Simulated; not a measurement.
**HfIF3: an energy map over bond length Hf2–F3 and bond length Hf2–F4**

A grid of calculations on F₃HfI, SMILES [F][Hf]([F])([F])[I], to see where the energy is lowest and how it rises around there.

Computed with an electronic-structure code. Level: RKS CAM-B3LYP-D4/def2-SVP.

### Step 1. The starting structure

5 atoms, charge 0, spin multiplicity 1.

Atoms are counted from 1 here; the program's logs count them from 0.

Bond lengths: F1–Hf2 1.909 Å, Hf2–F3 1.909 Å, Hf2–F4 1.909 Å, Hf2–I5 2.723 Å. Angles: F1–Hf2–F3 109.1°, F1–Hf2–F4 109.0°, F1–Hf2–I5 109.8°, F3–Hf2–F4 109.0°, F3–Hf2–I5 110.1°, F4–Hf2–I5 109.8°.

As a file:

```tsv
atom	x (Å)	y (Å)	z (Å)
F1	-0.7629	-0.2846	1.7797
Hf2	0.0059	-0.1627	0.0365
F3	1.7675	-0.8976	0.0793
F4	-1.0595	-1.1710	-1.1851
I5	0.0990	2.4422	-0.7518
```

This geometry comes from a loose relaxation at PBE in a small basis, which is not shown.

### Step 2. The minimum at this level

The input, input.yaml:

```yaml
crystal:
  periodic: [false, false, false]
  atoms:
    - { symbol: F, position_ang: [-0.762852, -0.284603, 1.779713] }
    - { symbol: Hf, position_ang: [0.00585, -0.162708, 0.03652] }
    - { symbol: F, position_ang: [1.767474, -0.897588, 0.07934] }
    - { symbol: F, position_ang: [-1.059546, -1.170967, -1.185133] }
    - { symbol: I, position_ang: [0.098974, 2.442167, -0.75184] }
basis:
  gaussian: { orbitals: def2-SVP }
hamiltonian:
  xc: { name: CAM-B3LYP }
  dispersion: d4
output:
  forces: true
relax:
  f_tol: 0.003
  max_steps: 120
```

The run is started by

```console
> dft run input.yaml --threads 1 --pin off --max-ram 2560MiB --backend cpu --events-out ev --progress --plain --runs-dir out
```

Log:

```text
Warning: RAYON_NUM_THREADS=1 ignored (pool sized by the plan → 1); use --threads N
The last accepted step is kept in <dir> (removed where the run ends without a failure and the disk answers)
Engine: dft, aarch64-unknown-linux-gnu
Functional definition: CAM-B3LYP
  parameter alpha = 0.19
  parameter beta = 0.46
  parameter omega = 0.33/bohr
  parameter ac = 0.81
  exchange = (1 - alpha - beta)*b88_x + beta*b88_x_sr(omega) + alpha*exact_x + beta*exact_x_lr(omega)
  correlation = (1 - ac)*vwn5_c + ac*lyp_c
1127 factors; integrals over basis functions are off by at most 3.3e-4 eV
301 factors; integrals over basis functions are off by at most 6.9e-6 eV
mean field evaluation 1: about -17550.9408 eV, gradient 6.1e1 eV
mean field evaluation 2: about -17534.3164 eV, gradient 1.2e2 eV
mean field evaluation 4: about -17557.6539 eV, gradient 1.4e0 eV
mean field evaluation 8: about -17557.6977 eV, gradient 2.8e-2 eV
mean field evaluation 16: about -17557.6977 eV, gradient 4.1e-5 eV
mean field -17557.69769186 eV, -645.2334891410 hartree, gradient 4.1e-5 eV, S^2 0.000000; 0 other end points of the search recorded, 0 dependent functions left out
the calculation of the forces begins
reference -17557.69783512 eV, -645.2334944056 hartree; 32, 32 occupied and 68, 68 virtual orbitals, 1127 factors
relax step   1: F+E_penalty+E_count = -17557.79968212 eV  Δ(F+E_penalty+E_count) = +0.000e0 eV  max|allowed force component| = 3.927e-1 eV/Å  Δτ_max = 0.0000 Å  (27 SCF iters, accepted)
these checks for a lower state are left out or cut short: starts, cluster_reference, orbital_swaps, neighbouring_geometries, increment
1127 factors; integrals over basis functions are off by at most 3.2e-4 eV
301 factors; integrals over basis functions are off by at most 6.8e-6 eV
mean field -17557.70528710 eV, -645.2337682609 hartree, gradient 2.3e-5 eV, S^2 0.000000; 0 other end points of the search recorded, 0 dependent functions left out
the calculation of the forces begins
reference -17557.70542990 eV, -645.2337735088 hartree; 32, 32 occupied and 68, 68 virtual orbitals, 1127 factors
relax step   2: F+E_penalty+E_count = -17557.80809500 eV  Δ(F+E_penalty+E_count) = -8.413e-3 eV  max|allowed force component| = 1.102e-1 eV/Å  Δτ_max = 0.0166 Å  (31 SCF iters, accepted)
these checks for a lower state are left out or cut short: starts, cluster_reference, orbital_swaps, neighbouring_geometries, increment
1127 factors; integrals over basis functions are off by at most 3.3e-4 eV
301 factors; integrals over basis functions are off by at most 6.8e-6 eV
mean field -17557.70625085 eV, -645.2338036778 hartree, gradient 2.5e-5 eV, S^2 0.000000; 0 other end points of the search recorded, 0 dependent functions left out
the calculation of the forces begins
reference -17557.70639371 eV, -645.2338089282 hartree; 32, 32 occupied and 68, 68 virtual orbitals, 1127 factors
relax step   3: F+E_penalty+E_count = -17557.80877970 eV  Δ(F+E_penalty+E_count) = -6.847e-4 eV  max|allowed force component| = 8.461e-3 eV/Å  Δτ_max = 0.0094 Å  (33 SCF iters, accepted)
these checks for a lower state are left out or cut short: starts, cluster_reference, orbital_swaps, neighbouring_geometries, increment
1127 factors; integrals over basis functions are off by at most 3.3e-4 eV
301 factors; integrals over basis functions are off by at most 6.8e-6 eV
mean field evaluation 32: about -17557.7062 eV, gradient 4.3e-1 eV
mean field -17557.70629385 eV, -645.2338052582 hartree, gradient 9.2e-6 eV, S^2 0.000000; 0 other end points of the search recorded, 0 dependent functions left out
the calculation of the forces begins
reference -17557.70643671 eV, -645.2338105084 hartree; 32, 32 occupied and 68, 68 virtual orbitals, 1127 factors
relax step   4: F+E_penalty+E_count = -17557.80878904 eV  Δ(F+E_penalty+E_count) = -9.339e-6 eV  max|allowed force component| = 1.227e-2 eV/Å  Δτ_max = 0.0015 Å  (27 SCF iters, accepted)
these checks for a lower state are left out or cut short: starts, cluster_reference, orbital_swaps, neighbouring_geometries, increment
1127 factors; integrals over basis functions are off by at most 3.3e-4 eV
301 factors; integrals over basis functions are off by at most 6.8e-6 eV
mean field -17557.70630202 eV, -645.2338055586 hartree, gradient 7.2e-5 eV, S^2 0.000000; 0 other end points of the search recorded, 0 dependent functions left out
the calculation of the forces begins
reference -17557.70644489 eV, -645.2338108088 hartree; 32, 32 occupied and 68, 68 virtual orbitals, 1127 factors
relax step   5: F+E_penalty+E_count = -17557.80879230 eV  Δ(F+E_penalty+E_count) = -3.261e-6 eV  max|allowed force component| = 9.943e-5 eV/Å  Δτ_max = 0.0003 Å  (21 SCF iters, accepted)
1127 factors; integrals over basis functions are off by at most 3.3e-4 eV
301 factors; integrals over basis functions are off by at most 6.8e-6 eV
mean field -17557.70630202 eV, -645.2338055586 hartree, gradient 7.2e-5 eV, S^2 0.000000; 1 other end points of the search recorded, 0 dependent functions left out
the calculation of the forces begins
reference -17557.70644489 eV, -645.2338108088 hartree; 32, 32 occupied and 68, 68 virtual orbitals, 1127 factors
Total energy: -17557.80893517 eV, -645.2375772570 hartree
Atom 0 at    -0.756542    -0.290096     1.766796 Å, force     0.000038    -0.000010    -0.000006 eV/Å
Atom 1 at     0.004583    -0.159475     0.035593 Å, force     0.000012     0.000099    -0.000000 eV/Å
Atom 2 at     1.751633    -0.893846     0.080046 Å, force    -0.000068     0.000026     0.000007 eV/Å
Atom 3 at    -1.051042    -1.168836    -1.172829 Å, force     0.000005    -0.000028    -0.000026 eV/Å
Atom 4 at     0.101269     2.438554    -0.751006 Å, force     0.000013    -0.000088     0.000025 eV/Å
Dipole moment:    -0.000543    -0.014023     0.004337 e Å
```

It took 42 s on 1 thread of Arm Neoverse V2, shared host; peak memory 0.28 GiB.

Energy and force along the way:

```tsv
step	energy from step 1 (eV)	largest force component (eV/Å)
1	0.0000	0.3927
2	-0.0084	0.1102
3	-0.0091	0.0085
4	-0.0091	0.0123
5	-0.0091	0.0001
```

Bonds that changed most:

```tsv
bond	before (Å)	after (Å)	change (Å)
Hf2–F3	1.909	1.896	-0.014
F1–Hf2	1.909	1.896	-0.013
Hf2–F4	1.909	1.896	-0.013
Hf2–I5	2.723	2.716	-0.007
```

### Step 3. The grid

The axes are (1) bond length Hf2–F3: 9 values from 1.668 to 2.370 Å; (2) bond length Hf2–F4: 9 values from 1.592 to 2.464 Å.

Nothing else is relaxed (all other coordinates rigid). Energies count from the relaxed molecule at the same level.

Below, 3 of the grid's runs; all are launched alike.

### Step 4. Grid point bond length Hf2–F3 = 1.931 Å, bond length Hf2–F4 = 1.919 Å

The input, input.yaml:

```yaml
crystal:
  periodic: [false, false, false]
  atoms:
    - { symbol: F, position_ang: [-0.756542, -0.290096, 1.766796] }
    - { symbol: Hf, position_ang: [0.004583, -0.159475, 0.035593] }
    - { symbol: F, position_ang: [1.784218, -0.907544, 0.080875] }
    - { symbol: F, position_ang: [-1.064052, -1.181276, -1.187722] }
    - { symbol: I, position_ang: [0.101269, 2.438554, -0.751006] }
basis:
  gaussian: { orbitals: def2-SVP }
hamiltonian:
  xc: { name: CAM-B3LYP }
  dispersion: d4
output:
  forces: true
```

The run is started by

```console
> dft run input.yaml --threads 1 --pin off --max-ram 2560MiB --backend cpu --events-out ev --progress --plain --runs-dir out
```

Log:

```text
Warning: RAYON_NUM_THREADS=1 ignored (pool sized by the plan → 1); use --threads N
Engine: dft, aarch64-unknown-linux-gnu
Functional definition: CAM-B3LYP
  parameter alpha = 0.19
  parameter beta = 0.46
  parameter omega = 0.33/bohr
  parameter ac = 0.81
  exchange = (1 - alpha - beta)*b88_x + beta*b88_x_sr(omega) + alpha*exact_x + beta*exact_x_lr(omega)
  correlation = (1 - ac)*vwn5_c + ac*lyp_c
1036 factors; integrals over basis functions are off by at most 5.0e-4 eV
242 factors; integrals over basis functions are off by at most 1.6e-5 eV
mean field evaluation 1: about -17550.8389 eV, gradient 6.2e1 eV
mean field evaluation 2: about -17533.6876 eV, gradient 1.2e2 eV
mean field evaluation 4: about -17557.6138 eV, gradient 1.6e0 eV
mean field evaluation 8: about -17557.6803 eV, gradient 1.2e-1 eV
mean field evaluation 16: about -17557.6804 eV, gradient 1.4e-4 eV
mean field -17557.68039186 eV, -645.2328533775 hartree, gradient 4.1e-5 eV, S^2 0.000000; 0 other end points of the search recorded, 0 dependent functions left out
the calculation of the forces begins
reference -17557.68053523 eV, -645.2328586464 hartree; 32, 32 occupied and 68, 68 virtual orbitals, 1036 factors
Total energy: -17557.78235709 eV, -645.2366005309 hartree
Atom 0 at    -0.756542    -0.290096     1.766796 Å, force     0.021993     0.020169    -0.065840 eV/Å
Atom 1 at     0.004583    -0.159475     0.035593 Å, force     0.527331    -0.758961    -0.389526 eV/Å
Atom 2 at     1.784218    -0.907544     0.080875 Å, force    -0.918681     0.398696    -0.016712 eV/Å
Atom 3 at    -1.064052    -1.181276    -1.187722 Å, force     0.377807     0.386757     0.450581 eV/Å
Atom 4 at     0.101269     2.438554    -0.751006 Å, force    -0.008449    -0.046661     0.021497 eV/Å
Dipole moment:    -0.021961     0.030190     0.015742 e Å
```

Run time: 6.9 s. Hardware: 1 thread of Arm Neoverse V2, shared host; peak memory 0.24 GiB.

That is 0.027 eV from the zero.

### Step 5. Point bond length Hf2–F3 = 2.370 Å, bond length Hf2–F4 = 1.810 Å

The input, input.yaml:

```yaml
crystal:
  periodic: [false, false, false]
  atoms:
    - { symbol: F, position_ang: [-0.756542, -0.290096, 1.766796] }
    - { symbol: Hf, position_ang: [0.004583, -0.159475, 0.035593] }
    - { symbol: F, position_ang: [2.188807, -1.077612, 0.09117] }
    - { symbol: F, position_ang: [-1.003353, -1.123238, -1.118238] }
    - { symbol: I, position_ang: [0.101269, 2.438554, -0.751006] }
basis:
  gaussian: { orbitals: def2-SVP }
hamiltonian:
  xc: { name: CAM-B3LYP }
  dispersion: d4
output:
  forces: true
```

The run is started by

```console
> dft run input.yaml --threads 1 --pin off --max-ram 2560MiB --backend cpu --events-out ev --progress --plain --runs-dir out
```

Log:

```text
Warning: RAYON_NUM_THREADS=1 ignored (pool sized by the plan → 1); use --threads N
Engine: dft, aarch64-unknown-linux-gnu
Functional definition: CAM-B3LYP
  parameter alpha = 0.19
  parameter beta = 0.46
  parameter omega = 0.33/bohr
  parameter ac = 0.81
  exchange = (1 - alpha - beta)*b88_x + beta*b88_x_sr(omega) + alpha*exact_x + beta*exact_x_lr(omega)
  correlation = (1 - ac)*vwn5_c + ac*lyp_c
1036 factors; integrals over basis functions are off by at most 4.7e-4 eV
242 factors; integrals over basis functions are off by at most 1.6e-5 eV
mean field evaluation 1: about -17548.0050 eV, gradient 6.5e1 eV
mean field evaluation 2: about -17503.3361 eV, gradient 1.8e2 eV
mean field evaluation 4: about -17555.6559 eV, gradient 1.1e1 eV
mean field evaluation 8: about -17555.9065 eV, gradient 5.5e-1 eV
mean field evaluation 16: about -17555.9074 eV, gradient 4.7e-4 eV
mean field -17555.90737656 eV, -645.1676962673 hartree, gradient 2.9e-5 eV, S^2 0.000000; 0 other end points of the search recorded, 0 dependent functions left out
the calculation of the forces begins
reference -17555.90752105 eV, -645.1677015771 hartree; 32, 32 occupied and 68, 68 virtual orbitals, 1036 factors
Total energy: -17556.00639637 eV, -645.1713351779 hartree
Atom 0 at    -0.756542    -0.290096     1.766796 Å, force    -0.002037     0.049432    -0.368804 eV/Å
Atom 1 at     0.004583    -0.159475     0.035593 Å, force     6.318611    -0.363500     2.117693 eV/Å
Atom 2 at     2.188807    -1.077612     0.091170 Å, force    -4.612915     1.920931    -0.139993 eV/Å
Atom 3 at    -1.003353    -1.123238    -1.118238 Å, force    -1.594022    -1.343644    -1.671342 eV/Å
Atom 4 at     0.101269     2.438554    -0.751006 Å, force    -0.109637    -0.263219     0.062447 eV/Å
Dipole moment:    -0.493428     0.197396    -0.093695 e Å
```

It took 6.9 s on 1 thread of Arm Neoverse V2, shared host; peak memory 0.24 GiB.

That is 1.80 eV from the zero.

### Step 6. Grid point bond length Hf2–F3 = 2.282 Å, bond length Hf2–F4 = 1.919 Å

The input, input.yaml:

```yaml
crystal:
  periodic: [false, false, false]
  atoms:
    - { symbol: F, position_ang: [-0.756542, -0.290096, 1.766796] }
    - { symbol: Hf, position_ang: [0.004583, -0.159475, 0.035593] }
    - { symbol: F, position_ang: [2.107705, -1.043521, 0.089106] }
    - { symbol: F, position_ang: [-1.064052, -1.181276, -1.187722] }
    - { symbol: I, position_ang: [0.101269, 2.438554, -0.751006] }
basis:
  gaussian: { orbitals: def2-SVP }
hamiltonian:
  xc: { name: CAM-B3LYP }
  dispersion: d4
output:
  forces: true
```

The run is started by

```console
> dft run input.yaml --threads 1 --pin off --max-ram 2560MiB --backend cpu --events-out ev --progress --plain --runs-dir out
```

Log:

```text
Warning: RAYON_NUM_THREADS=1 ignored (pool sized by the plan → 1); use --threads N
Engine: dft, aarch64-unknown-linux-gnu
Functional definition: CAM-B3LYP
  parameter alpha = 0.19
  parameter beta = 0.46
  parameter omega = 0.33/bohr
  parameter ac = 0.81
  exchange = (1 - alpha - beta)*b88_x + beta*b88_x_sr(omega) + alpha*exact_x + beta*exact_x_lr(omega)
  correlation = (1 - ac)*vwn5_c + ac*lyp_c
1036 factors; integrals over basis functions are off by at most 4.8e-4 eV
242 factors; integrals over basis functions are off by at most 1.6e-5 eV
mean field evaluation 1: about -17548.4543 eV, gradient 6.5e1 eV
mean field evaluation 2: about -17509.8724 eV, gradient 1.7e2 eV
mean field evaluation 4: about -17556.2038 eV, gradient 1.0e1 eV
mean field evaluation 8: about -17556.4182 eV, gradient 1.4e-1 eV
mean field evaluation 16: about -17556.4183 eV, gradient 1.5e-4 eV
mean field -17556.41830588 eV, -645.1864725735 hartree, gradient 2.4e-5 eV, S^2 0.000000; 0 other end points of the search recorded, 0 dependent functions left out
the calculation of the forces begins
reference -17556.41845152 eV, -645.1864779255 hartree; 32, 32 occupied and 68, 68 virtual orbitals, 1036 factors
Total energy: -17556.51655922 eV, -645.1900833170 hartree
Atom 0 at    -0.756542    -0.290096     1.766796 Å, force     0.077523     0.088497    -0.404530 eV/Å
Atom 1 at     0.004583    -0.159475     0.035593 Å, force     4.059906    -2.336259    -0.260949 eV/Å
Atom 2 at     2.107705    -1.043521     0.089106 Å, force    -4.544810     1.926994    -0.113838 eV/Å
Atom 3 at    -1.064052    -1.181276    -1.187722 Å, force     0.489344     0.619247     0.675333 eV/Å
Atom 4 at     0.101269     2.438554    -0.751006 Å, force    -0.081964    -0.298479     0.103984 eV/Å
Dipole moment:    -0.347684     0.245543    -0.016241 e Å
```

Run time: 6.7 s. Hardware: 1 thread of Arm Neoverse V2, shared host; peak memory 0.24 GiB.

Energy on the map's scale: 1.29 eV.

### Step 7. The map

81 points were computed. Energies in eV, from the relaxed molecule at the same level:

```tsv
bond length Hf2–F4 (Å) ↓, bond length Hf2–F3 (Å) →	1.668	1.756	1.844	1.931	2.019	2.107	2.194	2.282	2.370
2.464	3.20	2.48	2.21	2.23	2.44	2.77	3.18	3.62	4.09
2.355	2.66	1.94	1.66	1.67	1.88	2.21	2.61	3.05	3.51
2.246	2.15	1.42	1.13	1.13	1.33	1.65	2.05	2.49	2.95
2.137	1.68	0.94	0.64	0.63	0.83	1.14	1.53	1.96	2.42
2.028	1.31	0.56	0.25	0.24	0.42	0.73	1.11	1.54	1.98
1.919	1.14	0.37	0.05	0.03	0.20	0.50	0.87	1.29	1.73
1.810	1.29	0.51	0.18	0.14	0.30	0.59	0.96	1.37	1.80
1.701	1.99	1.19	0.84	0.79	0.94	1.22	1.57	1.98	2.40
1.592	3.57	2.75	2.38	2.32	2.45	2.72	3.06	3.45	3.87
```

The largest force on an atom (eV/Å) at each point:

```csv
"bond length Hf2–F4 (Å) ↓, bond length Hf2–F3 (Å) →",1.668,1.756,1.844,1.931,2.019,2.107,2.194,2.282,2.370
2.464,14.3,8.8,5.7,5.1,5.1,5.2,5.4,5.5,5.5
2.355,14.3,8.8,5.8,5.1,5.1,5.2,5.4,5.6,5.6
2.246,14.2,8.7,5.6,4.8,4.9,5.0,5.3,5.5,5.5
2.137,13.9,8.2,5.0,4.2,4.3,4.7,5.0,5.2,5.3
2.028,13.3,7.4,3.9,2.9,3.3,4.0,4.7,5.0,5.1
1.919,12.3,6.2,2.1,1.0,2.8,3.9,4.6,4.9,5.1
1.810,12.1,6.0,3.2,3.6,4.8,5.7,6.3,6.6,6.7
1.701,13.1,9.7,9.5,9.9,10.7,11.3,11.7,11.9,12.0
1.592,20.0,19.7,19.5,19.9,20.6,21.1,21.4,21.5,21.5
```

### Step 8. Results

```
                       quantity                                                                                                                                                             value
                   lowest point                                                                                              bond length Hf2–F3 = 1.931 Å, bond length Hf2–F4 = 1.919 Å, 0.027 eV
         highest computed point                                                                              bond length Hf2–F3 = 2.370 Å, bond length Hf2–F4 = 2.464 Å, 4.06 eV above the lowest
largest force on an atom (eV/Å)  1.0 at bond length Hf2–F3 = 1.931 Å, bond length Hf2–F4 = 1.919 Å to 21.5 at bond length Hf2–F3 = 2.370 Å, bond length Hf2–F4 = 1.592 Å; 1.0 at the lowest point
        time for the whole task                                                                                                                                   10 min on 1 thread, shared host
```

In words: The lowest computed point is at bond length Hf2–F3 = 1.931 Å, bond length Hf2–F4 = 1.919 Å, 0.027 eV from the relaxed molecule at the same level. It is the only kind of minimum in the scanned range. The highest computed point, bond length Hf2–F3 = 2.370 Å, bond length Hf2–F4 = 2.464 Å, lies 4.06 eV above the lowest. Round the minimum the two coordinates are nearly uncoupled.
